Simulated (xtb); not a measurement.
# GFN0-xTB run of SiHSF3 (SMILES F[Si](F)(F)S)

What is the energy change on altering one bond length of SiHSF3 at GFN0-xTB? 

The results are computed with xtb 6.7.1.

15 further runs of the same task are left out: 15 set aside as unsound or not needed.

### Step 1. The structure to begin with

SiHSF3 has 6 atoms, charge 0, and is taken as a singlet. SMILES: `F[Si](F)(F)S`. The shape is that of a PBE0-D4/def2-TZVP optimisation.

Bond lengths: F1–Si2 1.571 Å, Si2–F3 1.574 Å, Si2–F4 1.573 Å, Si2–S5 2.089 Å, S5–H6 1.346 Å. Angles: F1–Si2–F3 108.6°, F1–Si2–F4 108.6°, F1–Si2–S5 107.7°, F3–Si2–F4 106.1°, F3–Si2–S5 112.9°, F4–Si2–S5 112.9°, Si2–S5–H6 92.3°.

### Step 2. Energy and gradient at GFN0-xTB

xcontrol

```
$chrg 0
$spin 0
$end
```

coord

```
$coord
      0.882124154975     -1.887647425889      3.003719675093  f
      0.479423517818     -0.713182639434      0.306324604802  si
     -0.629845717338     -2.810967610381     -1.485513706568  f
      3.135811531204      0.009448630623     -0.817495521513  f
     -1.921473523519      2.395983753413      0.700143529174  s
     -1.866293520680      2.885422819691     -1.794483927945  h
$end
```

The run is started by

```sh
$ xtb --grad --gfn 0 -I xcontrol -- coord > coord.out
```

The log of the run:

```text
* xtb version 6.7.1
[...]
          :  # basis functions                  34          :
[...]
          :  # electrons                        32          :
[...]
 Zeroth order Hamiltonian       ...        0 min,  0.000 sec ( 11.713%)
[...]
         ::                     SUMMARY                     ::
         :::::::::::::::::::::::::::::::::::::::::::::::::::::
         :: total energy             -17.312903304702 Eh    ::
         :: gradient norm              0.067161241082 Eh/a0 ::
         :: HOMO-LUMO gap              5.686787920292 eV    ::
         ::.................................................::
         :: H0 energy                -17.277871697074 Eh    ::
         :: repulsion energy           0.109558578394 Eh    ::
         :: electrostat energy        -0.143070559884 Eh    ::
         :: -> Gsolv                   0.000000000000 Eh    ::
         ::    -> Gsasa                0.000000000000 Eh    ::
         ::    -> Gshift               0.000000000000 Eh    ::
         :: dispersion energy         -0.001519626139 Eh    ::
         :: short-range corr.          0.000000000000 Eh    ::
         :: add. restraining           0.000000000000 Eh    ::
         :: total charge               0.000000000000 e     ::
         :::::::::::::::::::::::::::::::::::::::::::::::::::::
[...]
        16        2.0000           -0.4187004             -11.3934 (HOMO)
        17                         -0.2097148              -5.7066 (LUMO)
[...]
     #   Z          covCN         q      C6AA      α(0)
     1   9 f        0.705    -0.257    11.905     3.976
     2  14 si       2.995     0.758   182.048    28.697
     3   9 f        0.705    -0.261    11.944     3.982
     4   9 f        0.705    -0.261    11.943     3.982
     5  16 s        1.801    -0.092   142.293    20.113
     6   1 h        0.922     0.113     1.668     2.020
[...]
     #   Z sym  total        # sym  WBO       # sym  WBO       # sym  WBO
 ---------------------------------------------------------------------------
     1   9 f    1.104 --     2 si   1.051
     2  14 si   4.246 --     5 s    1.072     1 f    1.051     3 f    1.041
                             4 f    1.041
     3   9 f    1.099 --     2 si   1.041
     4   9 f    1.099 --     2 si   1.041
     5  16 s    2.060 --     2 si   1.072     6 h    0.927
     6   1 h    0.970 --     5 s    0.927
 ---------------------------------------------------------------------------
[...]
          | TOTAL ENERGY              -17.312903304702 Eh   |
          | GRADIENT NORM               0.067161241082 Eh/α |
          | HOMO-LUMO GAP               5.686787920292 eV   |
           -------------------------------------------------
[...]
```

Standard error:

```text
normal termination of xtb
```

It took 0.025 s on 1 thread of Intel Xeon 6975P-C (Granite Rapids), shared host.

### Step 3. The distorted shape

mol.xyz

```xyz
6

F      0.44344    -1.20611     2.64563
Si     0.23034    -0.58461     1.21823
F     -0.35666    -1.69471     0.27003
F      1.63604    -0.20221     0.62353
S     -1.04016     1.06069     1.42663
H     -0.98760     1.52690    -0.94960
```

The run is started by

```sh
$ xtb mol.xyz -u 0 --gfn0 --grad --json --parallel 1 > xtb.out 2> xtb.err
```

The log of the run, shortened:

```text
* xtb version 6.7.1
[...]
          :  # basis functions                  34          :
[...]
          :  # electrons                        32          :
[...]
 Zeroth order Hamiltonian       ...        0 min,  0.000 sec ( 11.033%)
[...]
         ::                     SUMMARY                     ::
         :::::::::::::::::::::::::::::::::::::::::::::::::::::
         :: total energy             -17.209402408232 Eh    ::
         :: gradient norm              0.095249334986 Eh/a0 ::
         :: HOMO-LUMO gap              0.830347914175 eV    ::
         ::.................................................::
         :: H0 energy                -17.162881791208 Eh    ::
         :: repulsion energy           0.100039402102 Eh    ::
         :: electrostat energy        -0.144939126369 Eh    ::
         :: -> Gsolv                   0.000000000000 Eh    ::
         ::    -> Gsasa                0.000000000000 Eh    ::
         ::    -> Gshift               0.000000000000 Eh    ::
         :: dispersion energy         -0.001620892757 Eh    ::
         :: short-range corr.          0.000000000000 Eh    ::
         :: add. restraining           0.000000000000 Eh    ::
         :: total charge               0.000000000000 e     ::
         :::::::::::::::::::::::::::::::::::::::::::::::::::::
[...]
        16        2.0000           -0.4189981             -11.4015 (HOMO)
        17        0.0000           -0.3884834             -10.5712 (LUMO)
[...]
     #   Z sym  total        # sym  WBO       # sym  WBO       # sym  WBO
 ---------------------------------------------------------------------------
     1   9 F    1.139 --     2 Si   1.058
     2  14 Si   4.291 --     5 S    1.066     1 F    1.058     3 F    1.039
                             4 F    1.039
     3   9 F    1.101 --     2 Si   1.039
     4   9 F    1.100 --     2 Si   1.039
     5  16 S    1.935 --     2 Si   1.066     6 H    0.800
     6   1 H    0.920 --     5 S    0.800
 ---------------------------------------------------------------------------
[...]
          | TOTAL ENERGY              -17.209402408232 Eh   |
          | GRADIENT NORM               0.095249334986 Eh/α |
          | HOMO-LUMO GAP               0.830347914175 eV   |
           -------------------------------------------------
[...]
```

Standard error:

```text
normal termination of xtb
```

Run time: 0.025 s. Hardware: 1 thread of Intel Xeon 6975P-C (Granite Rapids), shared host.

### Step 4. Summary of results

Level: GFN0-xTB.

| quantity | value |
| --- | --- |
| first shape: total energy | -17.31290 Eh |
| first shape: dipole moment | 1.50 D |
| first shape: HOMO energy | -11.39 eV |
| first shape: LUMO energy | -5.71 eV |
| first shape: HOMO–LUMO gap | 5.69 eV |
| first shape: dispersion energy | -3.99 kJ/mol |
| first shape: largest force on an atom | 2.260 eV/Å |
| first shape: mean polarisability (D4 model) | 62.8 bohr³ |
| distorted shape: total energy | -17.20940 Eh |
| distorted shape: dipole moment | 3.33 D |
| distorted shape: HOMO energy | -11.40 eV |
| distorted shape: LUMO energy | -10.57 eV |
| distorted shape: HOMO–LUMO gap | 0.83 eV |
| distorted shape: dispersion energy | -4.26 kJ/mol |
| distorted shape: largest force on an atom | 2.494 eV/Å |
| distorted shape: mean polarisability (D4 model) | 64.7 bohr³ |
| energy change with the S5–H6 bond stretched from 1.346 to 2.422 Å | 2.816 eV |

What this shows: With the S5–H6 bond stretched from 1.346 to 2.422 Å the energy rises by 2.82 eV (272 kJ/mol). The first shape isn't relaxed at this level, so the change isn't measured from a minimum. The largest force (first shape) is 2.26 eV/Å: the shape isn't a stationary point for this species at this level.
